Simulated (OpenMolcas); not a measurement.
**Tb³⁺ among point charges: CASSCF levels and susceptibility**

Aim: the splitting of the states of Tb³⁺ in the field of 6 point charges, its lowest levels with spin-orbit coupling and its magnetic susceptibility.

Program: OpenMolcas 26.06. Level of theory: state-averaged CASSCF, spin-orbit coupling by RASSI with atomic mean-field integrals. These are calculated values, not measurements, unless marked.

## 1. The atom as given

```
Species                           : Tb³⁺ (terbium, Z = 65, 62 electrons)
Basis                             : ANO-RCC-VDZP [7s6p4d2f1g], 68 functions
Scalar Hamiltonian                : DKH2, point nucleus
Inactive shells                   : 1s 2s 2p 3s 3p 3d 4s 4p 4d 5s 5p
Active space                      : 8 electrons in 7 orbitals (4f)
Some configurations of this space : 4f⁸
Orbitals                          : optimised for the highest spin of each parity, averaged over all roots
```

The outer shells:

4f8
```
4f [↑↓][↑ ][↑ ][↑ ][↑ ][↑ ][↑ ]
```

The ion sits among 6 point charges of -0.5 e arranged as a trigonal antiprism (D3d), 2.97 Å from the ion, with a polar angle of 59.7° against the regular 54.74°.

Each step is its own input file, run in one work folder so that later steps find the files of earlier ones. Labels, J, g values, rates, χT and fits are worked out afterwards by a script from the matrices that RASSI stores. The input lists half of the charges; inversion (Group=XYZ) makes the rest.

## 2. One- and two-electron integrals

Contents of a.inp:

```
&GATEWAY
Coord
1

Tb 0.0 0.0 0.0
Basis=ANO-RCC-VDZP
Group=XYZ
NoMove
AngMom=0.0 0.0 0.0
AMFI
XField
3 Angstrom 0
0.000000 2.563286 1.500156 -0.500000
2.219870 -1.281643 1.500156 -0.500000
2.219870 1.281643 -1.500156 -0.500000
&SEWARD
```

Started as:

```console
> OMP_NUM_THREADS=1 MOLCAS_MEM=2252 MOLCAS_PROJECT=a pymolcas a.inp > a.log
```

The log of the run:

```text
Basis set label: TB.ANO-RCC...7S6P4D2F1G.

      Electronic valence basis set:
      ------------------
      Associated Effective Charge  65.000000 au
      Associated Actual Charge     65.000000 au
      Nuclear Model: Point charge

      Shell  nPrim  nBasis  Cartesian Spherical Contaminant
         s      25       7        X
         p      22       6        X
         d      15       4                 X
         f      11       2                 X
         g       4       1                 X
                  Relativistic Douglas-Kroll-Hess integrals:
                    - DKH order of Hamiltonian: 2
                    - DKH order of Properties : 0
                  Atomic mean-field integrals
```

## 3. Reference wave functions, septets of even parity, 7 roots

Contents of a.inp:

```
&RASSCF
FileOrb=start.orb
Symmetry=1
Spin=7
nActEl=8 0 0
Inactive=15 12
Ras2=0 7
CIRoot=7 7 1
SDav=7
CIMx=300
Iter=120 100
PrWF=0.3
OrbListing=Nothing
MaxOrb=0
>>> COPY $Project.JobIph JOB001
```

Started as:

```console
> OMP_NUM_THREADS=1 MOLCAS_MEM=2252 MOLCAS_PROJECT=a pymolcas a.inp > a.log
```

start.orb holds the contracted functions of the basis, ordered by shell, or the orbitals of the step before.

The log of the run, cut to the lines that bear on the results:

```text
[...]
      Number of active orbitals                  7
[...]
      Spin quantum number                      3.0
[...]
      Active orbitals                            0   7
[...]
      Number of CSFs                             7
      Number of root(s) required                 7
[...]
      Convergence after  9 iterations
[...]
      Natural orbitals and occupation numbers for root  1
      sym 2:   1.000000   1.000000   1.000000   2.000000   1.000000   1.000000   1.000000
      Natural orbitals and occupation numbers for root  2
      sym 2:   1.000000   1.000000   1.000000   1.000000   2.000000   1.000000   1.000000
      Natural orbitals and occupation numbers for root  3
      sym 2:   1.000000   1.000000   2.000000   1.000000   1.000000   1.000000   1.000000
::    RASSCF root number  1 Total energy: -11698.98499069
::    RASSCF root number  2 Total energy: -11698.98484525
::    RASSCF root number  3 Total energy: -11698.98484525
::    RASSCF root number  4 Total energy: -11698.98447486
::    RASSCF root number  5 Total energy: -11698.98447486
::    RASSCF root number  6 Total energy: -11698.98418085
::    RASSCF root number  7 Total energy: -11698.98411433
```

## 4. Reference wave functions, quintets of even parity, 140 roots

Contents of a.inp:

```
&RASSCF
FileOrb=start.orb
Symmetry=1
Spin=5
nActEl=8 0 0
Inactive=15 12
Ras2=0 7
CIRoot=140 140 1
SDav=140
CIMx=300
Iter=120 100
PrWF=0.3
OrbListing=Nothing
MaxOrb=0
CIOnly
>>> COPY $Project.JobIph JOB002
```

Started as:

```console
> OMP_NUM_THREADS=1 MOLCAS_MEM=2252 MOLCAS_PROJECT=a pymolcas a.inp > a.log
```

The log of the run, cut to the lines that bear on the results:

```text
[...]
      Number of active orbitals                  7
[...]
      Spin quantum number                      2.0
[...]
      Active orbitals                            0   7
[...]
      Number of CSFs                           140
      Number of root(s) required               140
[...]
      Natural orbitals and occupation numbers for root  1
      sym 2:   1.048394   1.179549   1.182851   1.178219   1.182851   1.179549   1.048589
      Natural orbitals and occupation numbers for root  2
      sym 2:   1.075148   1.225963   1.180286   1.219908   1.116630   1.090667   1.091398
      Natural orbitals and occupation numbers for root  3
      sym 2:   1.074986   1.116959   1.225817   1.219840   1.180405   1.093592   1.088401
::    RASSCF root number  1 Total energy: -11698.86837210
::    RASSCF root number  2 Total energy: -11698.86830974
::    RASSCF root number  3 Total energy: -11698.86830974
[...]
::    RASSCF root number 27 Total energy: -11698.84539965
::    RASSCF root number 28 Total energy: -11698.84529281
::    RASSCF root number 29 Total energy: -11698.84528663
::    RASSCF root number 30 Total energy: -11698.84518071
```

CIOnly: the orbitals of an earlier block are kept, and only the CI is solved.

## 5. CASSCF: triplets of even parity, 162 roots

Contents of a.inp:

```
&RASSCF
FileOrb=start.orb
Symmetry=1
Spin=3
nActEl=8 0 0
Inactive=15 12
Ras2=0 7
CIRoot=162 162 1
SDav=588
CIMx=300
Iter=120 100
PrWF=0.3
OrbListing=Nothing
MaxOrb=0
CIOnly
>>> COPY $Project.JobIph JOB003
```

The log of the run, cut to the lines that bear on the results:

```text
[...]
      Number of active orbitals                  7
[...]
      Spin quantum number                      1.0
[...]
      Active orbitals                            0   7
[...]
      Number of CSFs                           588
      Number of root(s) required               162
[...]
      Natural orbitals and occupation numbers for root  1
      sym 2:   1.133590   1.141823   1.148770   1.149837   1.148770   1.141823   1.135386
      Natural orbitals and occupation numbers for root  2
      sym 2:   1.146761   1.142030   1.138389   1.137179   1.148497   1.143475   1.143669
      Natural orbitals and occupation numbers for root  3
      sym 2:   1.146370   1.138655   1.148176   1.141691   1.142090   1.137201   1.145816
::    RASSCF root number  1 Total energy: -11698.76999368
::    RASSCF root number  2 Total energy: -11698.76996787
::    RASSCF root number  3 Total energy: -11698.76996787
[...]
::    RASSCF root number 27 Total energy: -11698.75964740
::    RASSCF root number 28 Total energy: -11698.75964740
::    RASSCF root number 29 Total energy: -11698.75964665
::    RASSCF root number 30 Total energy: -11698.75964635
```

CIOnly: the orbitals of an earlier block are kept, and only the CI is solved.

## 6. State interaction with spin-orbit coupling

Contents of a.inp:

```
&RASSI
NrOfJobIphs=2 7 62
1 2 3 4 5 6 7
1 2 3 4 5 6 7 8 9 10 11 12 13 14 15 16 17 18 19 20 21 22 23 24 25 26 27
28 29 30 31 32 33 34 35 36 37 38 39 40 41 42 43 44 45 46 47 48 49 50 51
52 53 54 55 56 57 58 59 60 61 62
IphNames
JOB001
JOB002
EJob
SpinOrbit
DIPRint=1.0
SOCoupling=1000.0
Subsets=2
Property=9
'ANGMOM' 1 'ANGMOM' 2 'ANGMOM' 3 'MLTPL  1' 1 'MLTPL  1' 2 'MLTPL  1' 3
'AMFI' 1 'AMFI' 2 'AMFI' 3
SOProperty=3
'ANGMOM' 1 'ANGMOM' 2 'ANGMOM' 3
```

The log of the run, cut to the lines that bear on the results:

```text
SPIN-FREE ENERGIES:
  (Shifted by EMIN (a.u.) =     -11698.9849906852)
 SF State       Relative EMIN(au)   Rel lowest level(eV)    D:o, cm**(-1)      L_eff
     1             0.0000000000        0.0000000000              0.0000         3.0
     2             0.0001454313        0.0039573870             31.9185         3.0
     3             0.0001454313        0.0039573870             31.9185         3.0
     4             0.0005158248        0.0140363092            113.2105         3.0
     5             0.0005158248        0.0140363092            113.2105         3.0
     6             0.0008098400        0.0220368689            177.7393         3.0
     7             0.0008763601        0.0238469734            192.3388         3.0
     8             0.1166185863        3.1733533965          25594.8212         2.0
     9             0.1166809413        3.1750501607          25608.5066         2.0
    10             0.1166809413        3.1750501607          25608.5066         2.0
[...]
Eigenvalues of complex Hamiltonian:
   -----------------------------------
  (Shifted by EMIN (a.u.) =     -11698.9849906852)
 SO State       Relative EMIN(au)   Rel lowest level(eV)    D:o, cm**(-1)     J-value
     1            -0.0168753682        0.0000000000              0.0000         6.0
     2            -0.0168496418        0.0007000521              5.6463         5.9
     3            -0.0168496417        0.0007000538              5.6463         5.9
     4            -0.0167741070        0.0027554577             22.2243         5.7
     5            -0.0167741071        0.0027554556             22.2242         5.7
     6            -0.0166601428        0.0058565830             47.2365         5.2
     7            -0.0166476507        0.0061965089             49.9782         5.3
     8            -0.0165002671        0.0102070206             82.3252         4.7
     9            -0.0165002671        0.0102070205             82.3252         4.7
    10            -0.0163331152        0.0147554567            119.0108         3.7
    11            -0.0163331152        0.0147554567            119.0108         3.7
[...]
```

These steps took 60 s in all on 1 thread of Arm Neoverse V1, shared host.

Spin-free states, with their symmetry labels:

| state | degeneracy | E (cm-1) | free-ion L (%) |
| --- | --- | --- | --- |
| 7A2 | 1 | 0 | F (100) |
| 7E | 2 | 32 | F (100) |
| 7E | 2 | 113 | F (100) |
| 7A1 | 1 | 178 | F (100) |
| 7A2 | 1 | 192 | F (100) |
| 5A1 | 1 | 25595 | D (100) |
| 5E | 2 | 25609 | D (100) |
| 5E | 2 | 25654 | D (100) |
| 5A1 | 1 | 29280 | L (100) |
| 5E | 2 | 29282 | L (100) |
| quintet | 3 | 29284 | L (100) |
| 5A1 | 1 | 29308 | L (100) |
| 5E | 2 | 29311 | L (100) |
| 5E | 2 | 29322 | L (100) |
| 5A2 | 1 | 29324 | L (100) |
| quintet | 3 | 29331 | L (100) |
| 5E | 2 | 29340 | L (100) |
| 5A1 | 1 | 30609 | G (100) |
| 5E | 2 | 30617 | G (100) |
| 5E | 2 | 30637 | G (100) |
| 5A2 | 1 | 30660 | G (100) |
| 5A1 | 1 | 30661 | G (100) |
| 5E | 2 | 30685 | G (100) |
| 5A2 | 1 | 35381 | H (100) |

With spin-orbit coupling:

```json
{"E (cm-1)": "0.0", "Degeneracy": "1", "Label": "A1", "2S+1": "7", "J": "6.00", "abs mJ (%)": "0 (95)", "g": ""}
{"E (cm-1)": "5.6", "Degeneracy": "2", "Label": "E", "2S+1": "7", "J": "6.00", "abs mJ (%)": "1 (95)", "g": "0.00 0.00 2.98"}
{"E (cm-1)": "22.2", "Degeneracy": "2", "Label": "E", "2S+1": "7", "J": "6.00", "abs mJ (%)": "2 (96)", "g": "0.00 0.00 5.94"}
{"E (cm-1)": "47.2", "Degeneracy": "1", "Label": "A2", "2S+1": "7", "J": "6.00", "abs mJ (%)": "3 (99)", "g": ""}
{"E (cm-1)": "50.0", "Degeneracy": "1", "Label": "A1", "2S+1": "7", "J": "6.00", "abs mJ (%)": "3 (95)", "g": ""}
{"E (cm-1)": "82.3", "Degeneracy": "2", "Label": "E", "2S+1": "7", "J": "6.00", "abs mJ (%)": "4 (98)", "g": "0.00 0.00 11.85"}
{"E (cm-1)": "119.0", "Degeneracy": "2", "Label": "E", "2S+1": "7", "J": "6.00", "abs mJ (%)": "5 (99)", "g": "0.00 0.00 14.86"}
{"E (cm-1)": "153.7", "Degeneracy": "2", "Label": "", "2S+1": "7", "J": "6.00", "abs mJ (%)": "6 (99)", "g": "0.00 0.00 17.89"}
{"E (cm-1)": "2033", "Degeneracy": "1", "Label": "A2", "2S+1": "7", "J": "5.00", "abs mJ (%)": "0 (85)", "g": ""}
{"E (cm-1)": "2037", "Degeneracy": "2", "Label": "E", "2S+1": "7", "J": "5.00", "abs mJ (%)": "1 (87)", "g": "0.00 0.00 2.71"}
{"E (cm-1)": "2046", "Degeneracy": "2", "Label": "E", "2S+1": "7", "J": "5.00", "abs mJ (%)": "2 (90)", "g": "0.00 0.00 5.38"}
{"E (cm-1)": "2059", "Degeneracy": "1", "Label": "A1", "2S+1": "7", "J": "5.00", "abs mJ (%)": "3 (100)", "g": ""}
{"E (cm-1)": "2061", "Degeneracy": "1", "Label": "A2", "2S+1": "7", "J": "5.00", "abs mJ (%)": "3 (85)", "g": ""}
{"E (cm-1)": "2080", "Degeneracy": "2", "Label": "E", "2S+1": "7", "J": "5.00", "abs mJ (%)": "4 (95)", "g": "0.00 0.00 11.55"}
{"E (cm-1)": "2118", "Degeneracy": "2", "Label": "E", "2S+1": "7", "J": "5.00", "abs mJ (%)": "5 (99)", "g": "0.00 0.00 14.82"}
{"E (cm-1)": "3425", "Degeneracy": "1", "Label": "A1", "2S+1": "7", "J": "4.00", "abs mJ (%)": "3 (55)", "g": ""}
{"E (cm-1)": "3430", "Degeneracy": "2", "Label": "E", "2S+1": "7", "J": "4.00", "abs mJ (%)": "1 (48)", "g": "0.00 0.00 0.32"}
{"E (cm-1)": "3437", "Degeneracy": "1", "Label": "A2", "2S+1": "7", "J": "4.00", "abs mJ (%)": "3 (100)", "g": ""}
{"E (cm-1)": "3437", "Degeneracy": "2", "Label": "E", "2S+1": "7", "J": "4.00", "abs mJ (%)": "2 (55)", "g": "0.00 0.00 0.86"}
{"E (cm-1)": "3456", "Degeneracy": "1", "Label": "A1", "2S+1": "7", "J": "4.00", "abs mJ (%)": "0 (55)", "g": ""}
{"E (cm-1)": "3464", "Degeneracy": "2", "Label": "E", "2S+1": "7", "J": "4.00", "abs mJ (%)": "4 (80)", "g": "0.00 0.00 10.00"}
{"E (cm-1)": "4524", "Degeneracy": "1", "Label": "A2", "2S+1": "7", "J": "3.00", "abs mJ (%)": "3 (96)", "g": ""}
{"E (cm-1)": "4526", "Degeneracy": "1", "Label": "A1", "2S+1": "7", "J": "3.00", "abs mJ (%)": "3 (100)", "g": ""}
{"E (cm-1)": "4534", "Degeneracy": "2", "Label": "E", "2S+1": "7", "J": "3.00", "abs mJ (%)": "2 (98)", "g": "0.00 0.00 5.90"}
```

The table of states holds 24 of 42 computed; the rest, higher up, is left out. Principal g values are given for doublets only; a zero marks a field direction without first-order Zeeman splitting.

Powder χT (cm³ K/mol): 5.50 at 2 K, 9.00 at 5 K, 10.33 at 10 K, 11.06 at 20 K, 11.55 at 50 K, 11.70 at 100 K, 11.74 at 150 K, 11.76 at 200 K, 11.78 at 250 K, 11.79 at 300 K.

## 7. What came out

| quantity | value |
| --- | --- |
| method | CASSCF |
| spin-free ground state | 7A2, 1-fold in its orbital part |
| first state of the same spin within the active space | 7E at 31.9 cm⁻¹ |
| lowest level | 1-fold A1 |
| next level | 5.6 cm⁻¹ |
| χT at 300 K | 11.79 cm³ K/mol |
| effective moment at 300 K | 9.71 μB |

**Reading.** The spin-free ground state (7A2) comes to 100 % from free-ion F terms and keeps the highest spin of the shell. The quintets, triplets rest on orbitals optimised for another spin in at least one step, which raises them against the optimised states. Not all states of the active space went into the spin-orbit step. High states of lower spin are left out of the spin-orbit mixing, and CASSCF puts spin-flip levels too high. This is an electrostatic model: the charges have no orbitals.
